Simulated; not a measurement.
# SiH₃SClO₂: geometry optimisation

Computed with an electronic-structure code. Level: RKS CAM-B3LYP-D4/def2-SVPD.

## 1. The starting structure

8 atoms, charge 0, spin multiplicity 1.

Atoms are counted from 1 here; the program's logs count them from 0.

Bond lengths: Si1–Cl2 2.117 Å, Si1–H3 1.494 Å, Si1–H4 1.494 Å, Si1–H5 1.497 Å, O6–S7 1.493 Å, S7–O8 1.489 Å. Angles: Cl2–Si1–H3 107.5°, Cl2–Si1–H4 107.5°, Cl2–Si1–H5 105.8°, H3–Si1–H4 112.5°, H3–Si1–H5 111.6°, H4–Si1–H5 111.5°, O6–S7–O8 117.1°.

Coordinates:

```
Si   -0.32016    0.39038   -1.35860
Cl    1.35286    1.17603   -0.32544
H    -1.49012    0.44971   -0.43075
H     0.01749   -1.00754   -1.76472
H    -0.51625    1.27631   -2.54925
O    -0.10558   -1.59651    1.24320
S     0.83277   -0.79583    2.08397
O     0.22909    0.10755    3.10160
```

## 2. Relaxation

File input.yaml:

```yaml
crystal:
  periodic: [false, false, false]
  atoms:
    - { symbol: Si, position_ang: [-0.320155, 0.390375, -1.358598] }
    - { symbol: Cl, position_ang: [1.352858, 1.17603, -0.325442] }
    - { symbol: H, position_ang: [-1.490122, 0.449715, -0.43075] }
    - { symbol: H, position_ang: [0.017488, -1.00754, -1.764724] }
    - { symbol: H, position_ang: [-0.516246, 1.276314, -2.549251] }
    - { symbol: O, position_ang: [-0.105577, -1.596509, 1.243196] }
    - { symbol: S, position_ang: [0.832767, -0.795834, 2.083972] }
    - { symbol: O, position_ang: [0.229088, 0.107549, 3.101595] }
basis:
  gaussian: { orbitals: def2-SVPD }
hamiltonian:
  xc: { name: CAM-B3LYP }
  dispersion: d4
output:
  forces: true
relax:
  f_tol: 0.003
  max_steps: 120
```

Run with:

```
$ dft run input.yaml --threads 1 --pin off --max-ram 2560MiB --backend cpu --events-out ev --progress --plain --runs-dir out
```

Q: Estimate wall time and peak memory on 1 thread of Intel Xeon 6975P-C (Granite Rapids), shared host.

About 2.2 min, with a peak of 0.55 GiB.
